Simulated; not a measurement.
# TiH3: a trial structure relaxed, part 3 of 4

Aim: relax TiH3 from this start, Li3N type (P6/mmm, No. 191), and see where it ends.

DFT PBE, scalar-relativistic, plane waves, PAW.

**6. Rattled and relaxed without symmetry (candidate A)**

Atoms are moved at random (σ = 0.05 Å a coordinate) and the cell is strained at random by about 1.5 %.

input.yaml

```yaml
crystal:
  lattice:
    - [3.3265324033, -0.0459011408, -0.0358950013]
    - [-1.7030177556, 2.8404023308, -0.0712669078]
    - [-0.0797656891, -0.228921465, 7.2735044829]
  atoms:
    - { symbol: Ti, position: [0.9931253425, -0.0218474149, -0.0049837258] }
    - { symbol: Ti, position: [1.0113337718, 0.0040448108, 0.5026172373] }
    - { symbol: H, position: [-0.0303509447, -0.0044256194, 0.2498843365] }
    - { symbol: H, position: [0.0065146371, -0.0023107896, 0.7584026123] }
    - { symbol: H, position: [0.3578390274, 0.6860297879, 0.5008744712] }
    - { symbol: H, position: [0.3328664525, 0.6763044183, -0.0024957505] }
    - { symbol: H, position: [0.6770640014, 0.3302502317, 0.0018560951] }
    - { symbol: H, position: [0.651607712, 0.3319545752, 0.4938447239] }
basis:
  ecutwfc: 420
kpoints:
  mp_grid: { grid: [12, 12, 4] }
hamiltonian:
  xc: pbe
scf:
  occupations: { method: gaussian, width: 0.1 }
output:
  forces: true
  stress: true
  eigenvalues: true
relax:
  adjacent_minimum: "off"
  f_tol: 0.015
  max_steps: 120
  cell: { stress_tol: 0.15 }
```

Run with:

```sh
$ dft run input.yaml --threads 1 --pin off --max-ram 2560MiB --backend cpu --events-out ev --progress --plain --runs-dir out
```

Log:

```text
Warning: RAYON_NUM_THREADS=1 ignored (pool sized by the plan → 1); use --threads N
Engine: dft, x86_64-unknown-linux-gnu
Pseudopotentials: kind: paw
Pseudopotential: Ti, paw, valence charge 12, recommended cutoff 420 eV (normal), Ti.paw
Pseudopotential: H, paw, valence charge 1, recommended cutoff 420 eV (normal), H.paw
Functional definition: PBE
  parameter kappa = 0.804
  parameter beta = 0.06672455060314922
  exchange = pbe_x(kappa = kappa, mu = beta*pi^2/3)
  correlation = pbe_c(beta = beta)
Crystal: 8 atoms, lattice volume = 68.080 Å³
Basis set: ecut = 420 eV, 1349 PW (Γ), exchange–correlation on 48×48×100 points (8 copies of the dense FFT grid, shifted against one another)
Bands: 23, of which v1, the nominal top of the filled ones, is band 15 counted from 1 (14 counted from 0)
Symmetry: 1 space group operations
Space group: P1 (ITA 1), of the structure as read, at distance tolerance 4.1e-5 Å
k-points: 292 of 576 (time reversal used)
Non-local potential: Ti, projectors of the file, l = 0: 3, l = 1: 2, l = 2: 3, l = 3: 1
Non-local potential: H, projectors of the file, l = 0: 2, l = 1: 1
PAW form: soft (Blöchl's): semilocal exchange-correlation on the pseudo side does not see the compensation charge
PAW one-centre angular grid: Ti, 590 points (default); XC on 64 Gauss nodes
PAW one-centre angular grid: H, 110 points (default); XC on 64 Gauss nodes
Initial density: superposition of atomic densities (neutral atoms: chi_scale 0, normalization atom), corrected by the library's trained network
Initial wavefunctions: pseudopotential atomic-orbital guess
Functional: x = pbe(κ = 0.804, μ = 0.2195149727645171), c = pbe(β = 0.06672455060314922)
SCF iter   1: F=—  HF=-5095.439432 eV  |F-HF|=—  |Δ(HF+E_count)|=         —  Δρ=1.91e-2  dr2=3.27e-1  ethr=1.77e-3  ⟨swp⟩=5.1  Hψ=28340  notcnv=0
preconditioner: auto → Kerker (q_TF=auto, 2.380 Å⁻¹)  [metal: Δε(μ)=0.004 eV  Ē_g=5.773 eV  σ=0.100 eV  W_gap=0.02  n_scr=18 (ndim 8)  ℏωp=16.8 eV  f_vac=0.000  D(μ)=4.17/eV (n_scr^D=38)]
SCF iter   2: F=—  HF=-5095.376249 eV  |F-HF|=—  |Δ(HF+E_count)|=   6.32e-2  Δρ=8.74e-3  dr2=8.05e-2  ethr=1.09e-3  ⟨swp⟩=2.0  Hψ=10726  notcnv=0  defer=462
SCF iter   3: F=—  HF=-5095.356530 eV  |F-HF|=—  |Δ(HF+E_count)|=   1.97e-2  Δρ=1.85e-3  dr2=4.09e-3  ethr=2.68e-4  ⟨swp⟩=2.0  Hψ=9287  notcnv=0  defer=464
SCF iter   4: F=—  HF=-5095.355960 eV  |F-HF|=—  |Δ(HF+E_count)|=   5.70e-4  Δρ=5.61e-4  dr2=3.16e-4  ethr=1.36e-5  ⟨swp⟩=2.0  Hψ=7897  notcnv=0  defer=466
SCF iter   5: F=—  HF=-5095.356017 eV  |F-HF|=—  |Δ(HF+E_count)|=   5.63e-5  Δρ=1.64e-4  dr2=2.98e-5  ethr=1.05e-6  ⟨swp⟩=2.1  Hψ=7891  notcnv=0  defer=467
SCF iter   6: F=—  HF=-5095.356025 eV  |F-HF|=—  |Δ(HF+E_count)|=   7.86e-6  Δρ=4.47e-5  dr2=2.40e-6  ethr=9.94e-8  ⟨swp⟩=2.0  Hψ=8488  notcnv=0  defer=467
SCF iter   7: F=—  HF=-5095.356025 eV  |F-HF|=—  |Δ(HF+E_count)|=   9.16e-7  Δρ=1.29e-5  dr2=6.40e-7  ethr=8.01e-9  ⟨swp⟩=2.0  Hψ=8146  notcnv=0  defer=467
SCF iter   8: F=—  HF=-5095.356025 eV  |F-HF|=—  |Δ(HF+E_count)|=   3.62e-8  Δρ=6.17e-6  dr2=1.37e-7  ethr=2.13e-9  ⟨swp⟩=2.4  Hψ=7792  notcnv=0  defer=467
SCF iter   9: F=-5095.356025 eV  HF=-5095.356025 eV  |F-HF|=3.76e-9  |Δ(HF+E_count)|=   1.55e-8  Δρ=2.95e-6  dr2=9.85e-9  ethr=3.33e-10  ⟨swp⟩=8.1  Hψ=23850  notcnv=0
SCF 1 converged in 9 iterations: F = -5095.356025 eV  dr2 = 9.85e-9
relax step   1: F+E_penalty+E_count = -5095.35602536 eV  Δ(F+E_penalty+E_count) = +0.000e0 eV  max|allowed force component| = 8.970e-1 eV/Å  Δτ_max = 0.0000 Å  P = -3.412 GPa  Ω = 68.080 Å³  (9 SCF iters, dr2 threshold 1.00e-7 eV, accepted)
Crystal: 8 atoms, lattice volume = 63.739 Å³
Basis set: ecut = 420 eV, 1261 PW (Γ), exchange–correlation on 48×48×100 points (8 copies of the dense FFT grid, shifted against one another)
Initial density: handed on by an earlier stage of this run
Initial wavefunctions: those handed on with the density
iter 1 solved again at ethr=9.02e-4 eV; its pass at ethr=3.10e-3 eV (dr2=2.71e-1 eV) is discarded
SCF iter   1: F=—  HF=-5095.548538 eV  |F-HF|=—  |Δ(HF+E_count)|=         —  Δρ=1.93e-2  dr2=2.73e-1  ethr=9.02e-4  ⟨swp⟩=1.0  Hψ=37114  notcnv=0
preconditioner: auto → Kerker (q_TF=auto, 2.406 Å⁻¹)  [metal: Δε(μ)=0.003 eV  Ē_g=6.422 eV  σ=0.100 eV  W_gap=0.01  n_scr=14 (ndim 8)  ℏωp=17.4 eV  f_vac=0.000  D(μ)=3.30/eV (n_scr^D=36)]
SCF iter   2: F=—  HF=-5095.513363 eV  |F-HF|=—  |Δ(HF+E_count)|=   3.52e-2  Δρ=1.07e-2  dr2=8.51e-2  ethr=9.02e-4  ⟨swp⟩=1.6  Hψ=7135  notcnv=0
SCF iter   3: F=—  HF=-5095.495944 eV  |F-HF|=—  |Δ(HF+E_count)|=   1.74e-2  Δρ=1.34e-3  dr2=1.65e-3  ethr=2.84e-4  ⟨swp⟩=2.4  Hψ=9122  notcnv=0  defer=6
SCF iter   4: F=—  HF=-5095.495916 eV  |F-HF|=—  |Δ(HF+E_count)|=   2.80e-5  Δρ=4.54e-4  dr2=2.58e-4  ethr=5.50e-6  ⟨swp⟩=2.2  Hψ=8635  notcnv=0  defer=6
SCF iter   5: F=—  HF=-5095.495941 eV  |F-HF|=—  |Δ(HF+E_count)|=   2.50e-5  Δρ=1.39e-4  dr2=1.92e-5  ethr=8.60e-7  ⟨swp⟩=2.5  Hψ=8316  notcnv=0  defer=6
SCF iter   6: F=—  HF=-5095.495947 eV  |F-HF|=—  |Δ(HF+E_count)|=   5.52e-6  Δρ=4.73e-5  dr2=2.52e-6  ethr=6.40e-8  ⟨swp⟩=2.1  Hψ=8914  notcnv=0  defer=6
SCF iter   7: F=-5095.495947 eV  HF=-5095.495947 eV  |F-HF|=1.16e-7  |Δ(HF+E_count)|=   3.83e-7  Δρ=1.24e-5  dr2=2.54e-7  ethr=2.67e-9  ⟨swp⟩=5.7  Hψ=27397  notcnv=0
SCF 2 converged in 7 iterations: F = -5095.495947 eV  dr2 = 2.54e-7
relax step   2: F+E_penalty+E_count = -5095.49594678 eV  Δ(F+E_penalty+E_count) = -1.399e-1 eV  max|allowed force component| = 2.949e-1 eV/Å  Δτ_max = 0.1477 Å  P = +1.958 GPa  Ω = 63.739 Å³  energy of the carried Pulay correction = +4.994e-3 eV  (7 SCF iters, dr2 threshold 8.00e-7 eV, accepted)
Crystal: 8 atoms, lattice volume = 64.555 Å³
Basis set: ecut = 420 eV, 1273 PW (Γ), exchange–correlation on 48×48×100 points (8 copies of the dense FFT grid, shifted against one another)
iter 1 solved again at ethr=7.31e-4 eV; its pass at ethr=3.10e-3 eV (dr2=2.19e-1 eV) is discarded
SCF iter   1: F=—  HF=-5095.661462 eV  |F-HF|=—  |Δ(HF+E_count)|=         —  Δρ=2.17e-2  dr2=2.20e-1  ethr=7.31e-4  ⟨swp⟩=1.0  Hψ=37421  notcnv=0
preconditioner: auto → Kerker (q_TF=auto, 2.401 Å⁻¹)  [metal: Δε(μ)=0.009 eV  Ē_g=6.281 eV  σ=0.100 eV  W_gap=0.05  n_scr=14 (ndim 8)  ℏωp=17.3 eV  f_vac=0.000  D(μ)=2.86/eV (n_scr^D=28)]
SCF iter   2: F=—  HF=-5095.619152 eV  |F-HF|=—  |Δ(HF+E_count)|=   4.23e-2  Δρ=1.23e-2  dr2=7.79e-2  ethr=7.31e-4  ⟨swp⟩=2.0  Hψ=8620  notcnv=0
SCF iter   3: F=—  HF=-5095.599284 eV  |F-HF|=—  |Δ(HF+E_count)|=   1.99e-2  Δρ=1.24e-3  dr2=1.02e-3  ethr=2.60e-4  ⟨swp⟩=2.2  Hψ=10905  notcnv=0
SCF iter   4: F=—  HF=-5095.599431 eV  |F-HF|=—  |Δ(HF+E_count)|=   1.47e-4  Δρ=4.53e-4  dr2=1.02e-4  ethr=3.41e-6  ⟨swp⟩=2.4  Hψ=8942  notcnv=0
SCF iter   5: F=—  HF=-5095.599495 eV  |F-HF|=—  |Δ(HF+E_count)|=   6.36e-5  Δρ=8.20e-5  dr2=7.81e-6  ethr=3.39e-7  ⟨swp⟩=2.2  Hψ=8644  notcnv=0
SCF iter   6: F=—  HF=-5095.599497 eV  |F-HF|=—  |Δ(HF+E_count)|=   2.16e-6  Δρ=2.55e-5  dr2=1.34e-6  ethr=2.67e-9  ⟨swp⟩=6.1  Hψ=29714  notcnv=0
SCF iter   7: F=-5095.599497 eV  HF=-5095.599497 eV  |F-HF|=1.88e-7  |Δ(HF+E_count)|=   2.24e-8  Δρ=1.04e-5  dr2=3.00e-7  ethr=2.67e-9  ⟨swp⟩=5.0  Hψ=25389  notcnv=0
SCF 3 converged in 7 iterations: F = -5095.599497 eV  dr2 = 3.00e-7
relax step   3: F+E_penalty+E_count = -5095.59949651 eV  Δ(F+E_penalty+E_count) = -1.035e-1 eV  max|allowed force component| = 1.930e-1 eV/Å  Δτ_max = 0.2000 Å  P = -0.603 GPa  Ω = 64.555 Å³  energy of the carried Pulay correction = +4.030e-3 eV  (7 SCF iters, dr2 threshold 8.00e-7 eV, accepted)
[... from here on, the SCF cycles and remarks between the steps are left out ...]
relax step   4: F+E_penalty+E_count = -5095.66953880 eV  Δ(F+E_penalty+E_count) = -7.004e-2 eV  max|allowed force component| = 2.553e-1 eV/Å  Δτ_max = 0.1953 Å  P = -1.869 GPa  Ω = 63.860 Å³  energy of the carried Pulay correction = +4.850e-3 eV  (7 SCF iters, dr2 threshold 8.00e-7 eV, accepted)
relax step   5: F+E_penalty+E_count = -5095.75463564 eV  Δ(F+E_penalty+E_count) = -8.510e-2 eV  max|allowed force component| = 4.110e-1 eV/Å  Δτ_max = 0.1809 Å  P = -0.962 GPa  Ω = 61.091 Å³  energy of the carried Pulay correction = +8.207e-3 eV  (7 SCF iters, dr2 threshold 8.00e-7 eV, accepted)
relax step   6: F+E_penalty+E_count = -5095.87783045 eV  Δ(F+E_penalty+E_count) = -1.232e-1 eV  max|allowed force component| = 5.244e-1 eV/Å  Δτ_max = 0.1104 Å  P = -0.569 GPa  Ω = 58.987 Å³  energy of the carried Pulay correction = +1.085e-2 eV  (7 SCF iters, dr2 threshold 8.00e-7 eV, accepted)
relax step   7: F+E_penalty+E_count = -5095.97713448 eV  Δ(F+E_penalty+E_count) = -9.930e-2 eV  max|allowed force component| = 4.981e-1 eV/Å  Δτ_max = 0.0979 Å  P = +0.088 GPa  Ω = 56.823 Å³  energy of the carried Pulay correction = +1.367e-2 eV  (7 SCF iters, dr2 threshold 8.00e-7 eV, accepted)
relax step   8: F+E_penalty+E_count = -5096.08739052 eV  Δ(F+E_penalty+E_count) = -1.103e-1 eV  max|allowed force component| = 5.700e-1 eV/Å  Δτ_max = 0.2000 Å  P = +1.003 GPa  Ω = 54.587 Å³  energy of the carried Pulay correction = +1.669e-2 eV  (7 SCF iters, dr2 threshold 8.00e-7 eV, accepted)
relax step   9: F+E_penalty+E_count = -5096.20780041 eV  Δ(F+E_penalty+E_count) = -1.204e-1 eV  max|allowed force component| = 4.851e-1 eV/Å  Δτ_max = 0.1948 Å  P = +0.942 GPa  Ω = 53.828 Å³  energy of the carried Pulay correction = +1.774e-2 eV  (6 SCF iters, dr2 threshold 8.00e-7 eV, accepted)
relax step  10: F+E_penalty+E_count = -5096.30217519 eV  Δ(F+E_penalty+E_count) = -9.437e-2 eV  max|allowed force component| = 3.165e-1 eV/Å  Δτ_max = 0.2000 Å  P = +0.137 GPa  Ω = 54.062 Å³  energy of the carried Pulay correction = +1.741e-2 eV  (6 SCF iters, dr2 threshold 8.00e-7 eV, accepted)
relax step  11: F+E_penalty+E_count = -5096.36209632 eV  Δ(F+E_penalty+E_count) = -5.992e-2 eV  max|allowed force component| = 6.429e-2 eV/Å  Δτ_max = 0.2000 Å  P = -0.245 GPa  Ω = 54.243 Å³  energy of the carried Pulay correction = +1.716e-2 eV  (6 SCF iters, dr2 threshold 8.00e-7 eV, accepted)
relax step  12: F+E_penalty+E_count = -5096.36428070 eV  Δ(F+E_penalty+E_count) = -2.184e-3 eV  max|allowed force component| = 1.314e-1 eV/Å  Δτ_max = 0.0711 Å  P = +0.396 GPa  Ω = 53.809 Å³  energy of the carried Pulay correction = +1.776e-2 eV  (6 SCF iters, dr2 threshold 8.00e-7 eV, accepted)
relax step  13: F+E_penalty+E_count = -5096.36665451 eV  Δ(F+E_penalty+E_count) = -2.374e-3 eV  max|allowed force component| = 8.812e-3 eV/Å  Δτ_max = 0.0199 Å  P = +0.058 GPa  Ω = 54.090 Å³  energy of the carried Pulay correction = +1.737e-2 eV  (6 SCF iters, dr2 threshold 8.00e-7 eV, accepted)
relax step  14: F+E_penalty+E_count = -5096.35804078 eV  Δ(F+E_penalty+E_count) = +8.614e-3 eV  max|allowed force component| = 9.014e-3 eV/Å  Δτ_max = 0.0000 Å  P = -0.044 GPa  Ω = 54.090 Å³  stress off target by 1.72e-1 GPa  SCF on the basis re-selected at this cell (its energy is not comparable with the rows above)  (6 SCF iters)
relax step  15: F+E_penalty+E_count = -5096.35819163 eV  Δ(F+E_penalty+E_count) = -1.509e-4 eV  max|allowed force component| = 2.802e-3 eV/Å  Δτ_max = 0.0056 Å  P = -0.011 GPa  Ω = 54.047 Å³  energy of the carried Pulay correction = +6.356e-5 eV  (6 SCF iters, dr2 threshold 7.40e-8 eV, accepted)
iter 1 solved again at ethr=3.83e-9 eV; its pass at ethr=3.10e-3 eV (dr2=1.15e-6 eV) is discarded
SCF iter   1: F=—  HF=-5096.358125 eV  |F-HF|=—  |Δ(HF+E_count)|=         —  Δρ=5.07e-6  dr2=3.41e-9  ethr=3.83e-9  ⟨swp⟩=3.2  Hψ=46635  notcnv=0
preconditioner: auto → Kerker (q_TF=auto, 2.473 Å⁻¹)  [metal: Δε(μ)=0.010 eV  Ē_g=6.865 eV  σ=0.100 eV  W_gap=0.06  n_scr=16 (ndim 8)  ℏωp=18.9 eV  f_vac=0.000  D(μ)=1.66/eV (n_scr^D=4)]
iter 2 did not close the SCF: its close was put off for the readings that it lacked (scf_convergence_deferred on its scf_iter line)
SCF iter   2: F=-5096.358141 eV  HF=-5096.358141 eV  |F-HF|=2.49e-9  |Δ(HF+E_count)|=   1.62e-5  Δρ=2.62e-6  dr2=6.46e-10  ethr=1.14e-11  ⟨swp⟩=3.0  Hψ=12015  notcnv=0
iter 3 did not close the SCF: its close was put off for the readings that it lacked (scf_convergence_deferred on its scf_iter line)
SCF iter   3: F=-5096.358141 eV  HF=-5096.358141 eV  |F-HF|=9.09e-10  |Δ(HF+E_count)|=   1.67e-9  Δρ=1.60e-6  dr2=2.70e-10  ethr=2.15e-12  ⟨swp⟩=1.6  Hψ=7523  notcnv=0
iter 4 did not close the SCF: its close was put off for the readings that it lacked (scf_convergence_deferred on its scf_iter line)
SCF iter   4: F=-5096.358141 eV  HF=-5096.358141 eV  |F-HF|=3.64e-12  |Δ(HF+E_count)|=  9.70e-10  Δρ=1.19e-7  dr2=7.94e-12  ethr=1.00e-12  ⟨swp⟩=2.0  Hψ=8769  notcnv=0
iter 5 did not close the SCF: its close was put off for the readings that it lacked (scf_convergence_deferred on its scf_iter line)
SCF iter   5: F=-5096.358141 eV  HF=-5096.358141 eV  |F-HF|=0.00e0  |Δ(HF+E_count)|=  3.64e-12  Δρ=4.38e-8  dr2=1.03e-12  ethr=1.00e-12  ⟨swp⟩=1.0  Hψ=6716  notcnv=0
SCF iter   6: F=-5096.358141 eV  HF=-5096.358141 eV  |F-HF|=9.09e-13  |Δ(HF+E_count)|=    0.00e0  Δρ=8.03e-9  dr2=3.09e-14  ethr=1.00e-12  ⟨swp⟩=1.4  Hψ=14753  notcnv=0
SCF 16 converged in 6 iterations: F = -5096.358141 eV  dr2 = 3.09e-14
relax step  16: F+E_penalty+E_count = -5096.35814121 eV  Δ(F+E_penalty+E_count) = +5.042e-5 eV  max|allowed force component| = 2.794e-3 eV/Å  Δτ_max = 0.0000 Å  P = -0.011 GPa  Ω = 54.047 Å³  stress off target by 1.87e-2 GPa  SCF on the basis re-selected at this cell (its energy is not comparable with the rows above)  (6 SCF iters)
basis re-selected at this cell: Δ(F+E_penalty+E_count) = +5.042e-5 eV, ΔP = -0.001 GPa vs the last step (what re-selecting the basis moved, of the pressure what is left beyond the Pulay correction that the steps carried, after the strain that the cell walked since its last selection, with what the two solves' SCF thresholds leave and, on support functions, any second-order correction that the steps lacked; it is no measure of the basis error at this ecutwfc). This SCF's stress stands 1.87e-2 GPa from its target on what of the cell is left free (relax.cell.stress_tol is 1.50e-1 GPa) and its largest allowed force component is 2.79e-3 eV/Å (relax.f_tol is 1.50e-2 eV/Å): within both
SCF converged after 6 iterations
Free energy (F): -5096.358141 eV
Harris-Foulkes:  -5096.358141 eV  (|F-HF|=9.09e-13)
Internal energy: -5096.349863 eV  (E = F + TS)
E sigma→0 (E₀):  -5096.354002 eV
Entropy (-TS):   -0.008279 eV (-1.035 meV/atom)
Fermi energy:    9.255341 eV
--- Per-component energies (eV) ---
  E_band       = -415.619626
  E_kinetic    = 630.325734
  E_local      = -2094.989706  (includes V_loc(G=0)·N_el)
  E_nonlocal   = 21.583639
  E_hartree    = 844.546206
  E_xc         = -251.846773
  E_vxc        = -317.833938  (∫ρ·V_xc dr)
  E_paw        = -2097.138781  (= ΣΔE_a)
  E_vpaw       = -343.790441  (= ΣTr[D̂ρ^β])
  E_aug_tail   = -0.007325  (compensation charges beyond the density's cutoff)
  E_ewald      = -2148.822857
  E_smearing   = -0.008279  (= −TS)
  E_closure    = 0.000000  (closes the sum)
  Σ components = -5096.358141   (vs F -5096.358141, Δ=0.00e0)
--- Forces (eV/Å), atoms counted from 1 ---
  atom   1  Ti    -0.00014425     0.00059408     0.00279369
  atom   2  Ti     0.00017251    -0.00061824    -0.00124604
  atom   3  H      0.00002858    -0.00011794     0.00010325
  atom   4  H      0.00006538    -0.00013907    -0.00154062
  atom   5  H     -0.00000098    -0.00025255    -0.00063280
  atom   6  H      0.00010680    -0.00057907    -0.00160668
  atom   7  H     -0.00000002     0.00019640     0.00116880
  atom   8  H     -0.00022800     0.00091635     0.00095992
  max |Σ_I F_I| component: 4.93e-7 eV/Å
--- Stress (GPa, compression-positive) ---
       -0.005653      -0.002147       0.000310
       -0.002147      -0.014753      -0.004401
        0.000310      -0.004401      -0.013496
  P = ⅓ Tr σ = -0.0113 GPa (-0.113 kbar)
--- Band table (eV; the first three rows and the last of 292) ---
  k-point 0: bands = ["-48.2229", "-47.8118", "-24.4845", "-24.3377", "-24.3375", "-24.0705", "-23.9328", "-23.9320", "-1.2325", "0.5573", "3.6631", "5.6103", "9.0160", "9.0169", "9.4066", "9.4074", "10.1807", "10.6749", "10.6759", "11.1426", "11.1432", "11.6878", "12.1338"]
  k-point 1: bands = ["-48.2229", "-47.8119", "-24.4807", "-24.3377", "-24.3375", "-24.0746", "-23.9328", "-23.9319", "-1.0701", "0.2640", "3.7779", "5.6563", "9.0117", "9.0126", "9.4105", "9.4112", "10.3230", "10.6268", "10.6280", "11.2008", "11.2017", "11.7276", "12.1745"]
  k-point 2: bands = ["-48.2229", "-47.8119", "-24.4769", "-24.3377", "-24.3375", "-24.0787", "-23.9328", "-23.9319", "-0.8091", "-0.1140", "3.8722", "5.7129", "9.0076", "9.0086", "9.4139", "9.4145", "10.4510", "10.5875", "10.5888", "11.2504", "11.2514", "11.8266", "12.1899"]
  k-point 291: bands = ["-48.1799", "-47.7681", "-24.6787", "-24.4245", "-24.4092", "-24.2768", "-24.0351", "-24.0043", "2.6948", "3.3456", "3.5383", "4.2544", "5.0609", "6.2879", "8.1558", "9.8525", "10.9916", "11.0093", "11.3659", "11.7476", "12.4283", "13.0823", "14.1772"]
--- Relaxed structure (14 steps of the walk, 14 accepted, 2 SCFs on fresh bases) ---
  F+E_penalty+E_count = -5096.35814121 eV   max|allowed force component| = 2.794e-3 eV/Å   (the final SCF, on the basis selected at the relaxed cell)
  cell:  # Å, volume = 54.0465 Å³
    - [3.104386793929011, 0.0027876237191948776, 0.0038006882654914934]
    - [-1.554080494361346, 2.6638663350589664, -0.356453667139453]
    - [-0.0072248706165100735, -0.9211973402232122, 6.654620687307139]
  atoms:
    - { symbol: Ti, position: [0.9313542589771269, -0.13729511020747737, -0.01876701432854974] }
    - { symbol: Ti, position: [1.1213001408630292, 0.24261767355560981, 0.5516594295289508] }
    - { symbol: H, position: [0.02821529587804799, 0.056444247840259656, 0.27219789293143026] }
    - { symbol: H, position: [-0.16405190448255907, -0.3280725820654353, 0.695585049013726] }
    - { symbol: H, position: [0.4323379046555631, 0.8646630397274571, 0.48468304398376943] }
    - { symbol: H, position: [0.2889203014268952, 0.57784588197499, 0.054066514469104474] }
    - { symbol: H, position: [0.6166817510869403, 0.23337664745972778, 0.037226536831401084] }
    - { symbol: H, position: [0.7452422515949559, 0.49042020171486844, 0.4233485475701681] }
```

It took 10 min on 1 thread of Intel Xeon Platinum 8488C (Sapphire Rapids), shared host; peak memory 0.77 GiB.

The steps of the relaxation:

```
step  E - E(step 1) (eV/cell)  largest force component (eV/Å)  pressure (GPa)  volume (Å³)
   1                   0.0000                          0.8970           -3.41        68.08
   2                  -0.1399                          0.2949            1.96        63.74
   3                  -0.2435                          0.1930           -0.60        64.56
   4                  -0.3135                          0.2553           -1.87        63.86
   5                  -0.3986                          0.4110           -0.96        61.09
   6                  -0.5218                          0.5244           -0.57        58.99
   7                  -0.6211                          0.4981            0.09        56.82
   8                  -0.7314                          0.5700            1.00        54.59
   9                  -0.8518                          0.4851            0.94        53.83
  10                  -0.9461                          0.3165            0.14        54.06
  11                  -1.0061                          0.0643           -0.24        54.24
  12                  -1.0083                          0.1314            0.40        53.81
  13                  -1.0106                          0.0088            0.06        54.09
  14                  -1.0020                          0.0090           -0.04        54.09
  15                  -1.0022                          0.0028           -0.01        54.05
  16                  -1.0021                          0.0028           -0.01        54.05
```

Step 1 is the start. Steps 14, 16 each repeat the geometry before them on a plane-wave basis chosen anew, so the energy can jump there without any move.

|  | before | after | change |
| --- | --- | --- | --- |
| a (Å) | 3.327 | 3.104 | -6.7 % |
| b (Å) | 3.313 | 3.105 | -6.3 % |
| c (Å) | 7.278 | 6.718 | -7.7 % |
| α (°) | 92.46 | 103.35 | +11.8 % |
| β (°) | 91.22 | 90.00 | -1.3 % |
| γ (°) | 121.71 | 120.00 | -1.4 % |
| volume (Å³/atom) | 8.51 | 6.76 | -20.6 % |
| shortest distance (Å) | 1.727 | 1.763 | +2.1 % |
| space group (0.01 Å) | P1 | R3m | changed |

Against the unmoved cell on the same mesh the energy changed by -107.3 meV/atom and the volume by -17.2 %; the space group found is R3m at a tolerance of 0.1 Å. It fell into a lower structure: the start was a saddle or a shallow minimum. That structure is relaxed properly next.

(Continued in part 4 of 4.)
